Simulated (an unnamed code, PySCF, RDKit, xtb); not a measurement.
# Isomers of ZrCl4, a sample narrowed down, part 2 of 2

Which of a sample of isomers of ZrCl4 is the most stable in the gas at 298.15 K, and what are its properties? The sample is small against all isomers, and the most stable one of this formula need not be in it. One structure proposed beforehand is put among the starts (marked given), to see whether the search confirms or beats it.

xtb, the unnamed code and PySCF; isolated molecules. Earlier steps stand in the parts before.

### Step 13. Density, orbitals and dipole (PBE0/def2-TZVPD)

File input.yaml:

```yaml
crystal:
  periodic: [false, false, false]
  atoms:
    - symbol: Cl
      position_ang: [-0.110233, -0.231336, 2.307196]
    - symbol: Cl
      position_ang: [1.549021, -1.502743, -0.855266]
    - symbol: Cl
      position_ang: [-2.086624, -0.431087, -0.921402]
    - symbol: Cl
      position_ang: [0.647794, 2.165176, -0.530509]
    - symbol: Zr
      position_ang: [0.000032, 0.000000, -0.000020]
basis:
  gaussian:
    orbitals: def2-TZVPD
magnetization:
  spin_polarized: false
  initial_magnetization: 0
hamiltonian:
  xc: pbe0
output: {forces: true, orbitals: {seedname: orbitals}}
```

The run is started by

```sh
$ dft run input.yaml --threads 2 --pin off --max-ram 5220MiB --events-out events.jsonl --progress --plain --runs-dir runs
```

The log of the run, shortened:

```text
Warning: RAYON_NUM_THREADS=2 ignored (pool sized by the plan → 2); use --threads N
Functional definition: PBE0
  name "PBE0"
[...]
1631 factors; their error is unknown
[...]
mean field -51364.86810140 eV, -1887.6240863683 hartree, gradient 1.4e-5 eV, S^2 0.000000; 0 other end points of the search recorded, 0 dependent functions left out
[...]
reference -51364.86816573 eV, -1887.6240887324 hartree; 40, 40 occupied and 184, 184 virtual orbitals, 1631 factors
Total energy: -51364.86816573 eV, -1887.6240887324 hartree
Atom 0 at    -0.110233    -0.231336     2.307196 Å, force     0.003043     0.006255    -0.062451 eV/Å
Atom 1 at     1.549021    -1.502743    -0.855266 Å, force    -0.042141     0.040937     0.023264 eV/Å
Atom 2 at    -2.086624    -0.431087    -0.921402 Å, force     0.056508     0.011658     0.024888 eV/Å
Atom 3 at     0.647794     2.165176    -0.530509 Å, force    -0.017543    -0.058840     0.014379 eV/Å
Atom 4 at     0.000032     0.000000    -0.000020 Å, force     0.000132    -0.000009    -0.000080 eV/Å
Dipole moment:     0.000008    -0.000000    -0.000005 e Å
```

Wall time 8.1 s (2 threads of Intel Xeon 6975P-C (Granite Rapids), shared host); peak memory 0.86 GiB.

### Step 14. Frequencies after a tight-binding relaxation (GFN2-xTB)

File start.xyz:

```xyz
5
c788a
Cl    -0.110233    -0.231336     2.307196
Cl     1.549021    -1.502743    -0.855266
Cl    -2.086624    -0.431087    -0.921402
Cl     0.647794     2.165176    -0.530509
Zr     0.000032     0.000000    -0.000020
```

The run is started by

```sh
$ xtb start.xyz --gfn 2 --ohess tight
```

The log of the run, shortened:

```text
* xtb version 6.7.1
[...]
          :  # basis functions                  50          :
[...]
          :  # electrons                        32          :
[...]
          :  Hamiltonian                  GFN2-xTB          :
[...]
          :  net charge                          0          :
          :  unpaired electrons                  0          :
[...]
   *** convergence criteria satisfied after 9 iterations ***
[...]
   *** GEOMETRY OPTIMIZATION CONVERGED AFTER 5 ITERATIONS ***
[...]
   *** convergence criteria satisfied after 3 iterations ***
[...]
         ::                     SUMMARY                     ::
         :::::::::::::::::::::::::::::::::::::::::::::::::::::
         :: total energy             -20.079029687012 Eh    ::
         :: gradient norm              0.000231876624 Eh/a0 ::
         :: HOMO-LUMO gap              3.134984034267 eV    ::
         ::.................................................::
         :: SCC energy               -20.123552161426 Eh    ::
         :: -> isotropic ES            0.057203496285 Eh    ::
         :: -> anisotropic ES         -0.000109677911 Eh    ::
         :: -> anisotropic XC         -0.000021710957 Eh    ::
         :: -> dispersion             -0.005382227626 Eh    ::
         :: repulsion energy           0.044522474414 Eh    ::
         :: add. restraining           0.000000000000 Eh    ::
         :: total charge               0.000000000000 e     ::
         :::::::::::::::::::::::::::::::::::::::::::::::::::::
[...]
        16        2.0000           -0.4616241             -12.5614 (HOMO)
        17                         -0.3464155              -9.4264 (LUMO)
[...]
     #   Z          covCN         q      C6AA      α(0)
     1  17 Cl       0.735    -0.288   108.079    15.902
     2  17 Cl       0.735    -0.288   108.079    15.902
     3  17 Cl       0.735    -0.288   108.079    15.902
     4  17 Cl       0.735    -0.288   108.079    15.902
     5  40 Zr       2.940     1.151   100.184    24.085
[...]
          | TOTAL ENERGY              -20.079029687012 Eh   |
          | TOTAL ENTHALPY            -20.065674997351 Eh   |
          | TOTAL FREE ENERGY         -20.108709073014 Eh   |
          | GRADIENT NORM               0.000231885988 Eh/α |
[...]
```

### Step 15. Electronic excitations (TD-PBE0/def2-SVPD)

An in-house driver calls PySCF's response routines at TD-PBE0/def2-SVPD; it has no typed input.

The log of the run:

```text
coarse grid: 33472 points
cycle   1  E = -1886.3543442296  dE = -5.335e+00  |g| = 1.570e+00  |ddm| = 4.707e+00
cycle   2  E = -1885.7582280015  dE =  5.961e-01  |g| = 1.928e+00  |ddm| = 4.008e+00
cycle   3  E = -1887.0004973105  dE = -1.242e+00  |g| = 1.630e-01  |ddm| = 2.449e+00
cycle   4  E = -1887.0068760019  dE = -6.379e-03  |g| = 4.251e-02  |ddm| = 3.615e-01
cycle   5  E = -1887.0073553537  dE = -4.794e-04  |g| = 6.751e-03  |ddm| = 7.849e-02
cycle   6  E = -1887.0073665877  dE = -1.123e-05  |g| = 1.900e-03  |ddm| = 8.433e-03
cycle   7  E = -1887.0073676525  dE = -1.065e-06  |g| = 2.922e-04  |ddm| = 2.553e-03
final grid: 61392 points
cycle   8  E = -1887.0072891613  dE =  5.445e-08  |g| = 6.322e-04  |ddm| = 1.599e-03
cycle   9  E = -1887.0072886866  dE =  4.747e-07  |g| = 1.405e-03  |ddm| = 2.212e-03
cycle  10  E = -1887.0072892827  dE = -5.962e-07  |g| = 3.604e-05  |ddm| = 1.529e-03
cycle  11  E = -1887.0072892831  dE = -3.520e-10  |g| = 7.376e-06  |ddm| = 5.041e-05
converged SCF energy = -1887.0072892831

Static polarisability (au): isotropic 96.021, principal 96.019 96.021 96.022

Singlet excitations
state   eV       nm        f      main configurations
  1   5.5114    225.0   0.00000   H-1->L 0.65, H-2->L 0.25
  2   5.5115    225.0   0.00000   H->L+1 0.59, H-2->L 0.29
  3   5.5115    225.0   0.00000   H-2->L+1 0.38, H-1->L+1 0.30, H->L 0.20
  4   5.7117    217.1   0.02574   H-2->L 0.27, H-1->L 0.23, H->L 0.16
  5   5.7118    217.1   0.02574   H->L 0.37, H-2->L+1 0.30, H-2->L 0.10
  6   5.7119    217.1   0.02573   H-1->L+1 0.56, H-2->L+1 0.14
  7   6.0028    206.5   0.00000   H-4->L 0.70, H-4->L+1 0.13, H-5->L 0.10
  8   6.0028    206.5   0.00000   H-3->L+1 0.35, H-5->L 0.29, H-3->L 0.23

Triplet excitations (Tamm-Dancoff, eV): 5.2766 5.2769 5.2771
```

The roots found:

```tsv
excited state	energy (eV)	strength
1	5.511	0.0000
2	5.511	0.0000
3	5.511	0.0000
4	5.712	0.0257
5	5.712	0.0257
6	5.712	0.0257
7	6.003	0.0000
8	6.003	0.0000
```

### Step 16. The cation at the same geometry (PBE0/def2-TZVPD)

File input.yaml:

```yaml
crystal:
  periodic: [false, false, false]
  atoms:
    - {symbol: Cl, position_ang: [-0.110233, -0.231336, 2.307196]}
    - {symbol: Cl, position_ang: [1.549021, -1.502743, -0.855266]}
    - {symbol: Cl, position_ang: [-2.086624, -0.431087, -0.921402]}
    - {symbol: Cl, position_ang: [0.647794, 2.165176, -0.530509]}
    - {symbol: Zr, position_ang: [0.000032, 0.000000, -0.000020]}
basis:
  gaussian:
    orbitals: def2-TZVPD
hamiltonian:
  xc: {name: PBE0}
total_charge: 1
magnetization:
  spin_polarized: true
  initial_magnetization: 1
```

The run is started by

```sh
$ dft run input.yaml --threads 2 --pin off --max-ram 5220MiB --events-out events.jsonl --progress --plain --runs-dir runs
```

The log of the run, shortened:

```text
Warning: RAYON_NUM_THREADS=2 ignored (pool sized by the plan → 2); use --threads N
[... 2 set-up lines as earlier in the session ...]
[...]
1631 factors; their error is unknown
[...]
mean field -51353.35294230 eV, -1887.2009120766 hartree, gradient 5.5e-6 eV, S^2 0.762978; 12 other end points of the search recorded, 0 dependent functions left out
reference -51353.35299917 eV, -1887.2009141665 hartree; 40, 39 occupied and 184, 185 virtual orbitals, 1631 factors
Total energy: -51353.35299917 eV, -1887.2009141665 hartree
```

It took 2.5 min on 2 threads of Intel Xeon 6975P-C (Granite Rapids), shared host; peak memory 1.6 GiB.

Difference from the parent: 11.52 eV.

### Step 17. The anion at the same geometry (PBE0/def2-TZVPD)

Edit input.yaml of step 16 so:

```diff
@@ -9,9 +9,6 @@
 basis:
-  gaussian:
-    orbitals: def2-TZVPD
-hamiltonian:
-  xc: {name: PBE0}
-total_charge: 1
-magnetization:
-  spin_polarized: true
-  initial_magnetization: 1
+  gaussian: {orbitals: def2-TZVPD}
+total_charge: -1
+magnetization: {spin_polarized: true, initial_magnetization: 1}
+hamiltonian: {xc: pbe0}
+scf: {lower_state_search: "off"}
```

The run is started by

```sh
$ dft run input.yaml --threads 2 --pin off --max-ram 5220MiB --events-out events.jsonl --progress --plain --runs-dir runs
```

The log of the run, shortened:

```text
Warning: RAYON_NUM_THREADS=2 ignored (pool sized by the plan → 2); use --threads N
[... 2 set-up lines as earlier in the session ...]
[...]
1631 factors; their error is unknown
[...]
mean field -51365.95930687 eV, -1887.6641874298 hartree, gradient 3.1e-6 eV, S^2 0.752219; 0 other end points of the search recorded, 0 dependent functions left out
reference -51365.95935725 eV, -1887.6641892811 hartree; 41, 40 occupied and 183, 184 virtual orbitals, 1631 factors
Total energy: -51365.95935725 eV, -1887.6641892811 hartree
Checks for a lower state left out: stability, starts, cluster_reference, orbital_swaps, neighbouring_geometries, increment
```

It took 9.3 s on 2 threads of Intel Xeon 6975P-C (Granite Rapids), shared host; peak memory 0.99 GiB.

Parent less the species with the added electron: 1.09 eV.

### Step 18. The triplet at the same geometry (PBE0/def2-TZVPD)

Edit input.yaml of step 17 so:

```diff
@@ -10,5 +10,3 @@
   gaussian: {orbitals: def2-TZVPD}
-total_charge: -1
-magnetization: {spin_polarized: true, initial_magnetization: 1}
-hamiltonian: {xc: pbe0}
-scf: {lower_state_search: "off"}
+hamiltonian: {xc: {name: PBE0}}
+magnetization: {spin_polarized: true, initial_magnetization: 2}
```

The run is started by

```sh
$ dft run input.yaml --threads 2 --pin off --max-ram 5220MiB --events-out events.jsonl --progress --plain --runs-dir runs
```

The log of the run, shortened:

```text
Warning: RAYON_NUM_THREADS=2 ignored (pool sized by the plan → 2); use --threads N
[... 2 set-up lines as earlier in the session ...]
[...]
1631 factors; their error is unknown
[...]
mean field -51359.57317930 eV, -1887.4295015701 hartree, gradient 6.5e-6 eV, S^2 2.006876; 14 other end points of the search recorded, 0 dependent functions left out
reference -51359.57324325 eV, -1887.4295039202 hartree; 41, 39 occupied and 183, 185 virtual orbitals, 1631 factors
Total energy: -51359.57324325 eV, -1887.4295039202 hartree
```

Run time: 3.6 min. Hardware: 2 threads of Intel Xeon 6975P-C (Granite Rapids), shared host; peak memory 1.6 GiB.

It lies 5.29 eV above the singlet.

### Step 19. Summary of results

This closing draws on all 2 parts.

| quantity | value |
| --- | --- |
| lowest structure found | [Cl][Zr]([Cl])([Cl])[Cl], singlet, Td |
| next finalist | [Cl][Zr]([Cl])([Cl])[Cl], triplet, 92.3 kcal/mol higher in G |
| share at equilibrium, among the finalists | 100.0 % |
| funnel | 8 starts, 2 minima at GFN2-xTB, 2 screening runs, 2 relaxed, 2 ranked |
| harmonic wavenumbers, lowest and highest (PBE0-D4/def2-SVP) | 95 and 432 cm⁻¹ |
| rotational constants, same geometry | 0.03309, 0.03309, 0.03309 cm⁻¹ |
| dipole moment (PBE0/def2-TZVPD) | 0.00 D |
| HOMO energy (PBE0/def2-TZVPD) | -9.73 eV |
| LUMO energy (PBE0/def2-TZVPD) | -2.76 eV |
| HOMO–LUMO gap (PBE0/def2-TZVPD) | 6.97 eV |
| lowest excitation (TD-PBE0/def2-SVPD) | 5.51 eV (f = 0.000) |
| lowest triplet excitation, same level, Tamm-Dancoff | 5.28 eV |
| vertical ionisation energy | 11.52 eV |
| vertical electron affinity | 1.09 eV |
| vertical triplet less singlet | +5.29 eV |

What this shows: `[Cl][Zr]([Cl])([Cl])[Cl]` comes out lowest. The margin of 92.3 kcal/mol over the next finalist is beyond the usual error of the last level; it says nothing of structures that weren't ranked. Spin-orbit coupling, which matters for elements this heavy, is left out. The structure proposed beforehand is the winner. The search is not exhaustive (a finite list of starts, one conformer a finalist), so a lower isomer can't be ruled out. Only 1 drawn pattern was tried, so whole families of isomers are missing, and the result ranks this sample alone.
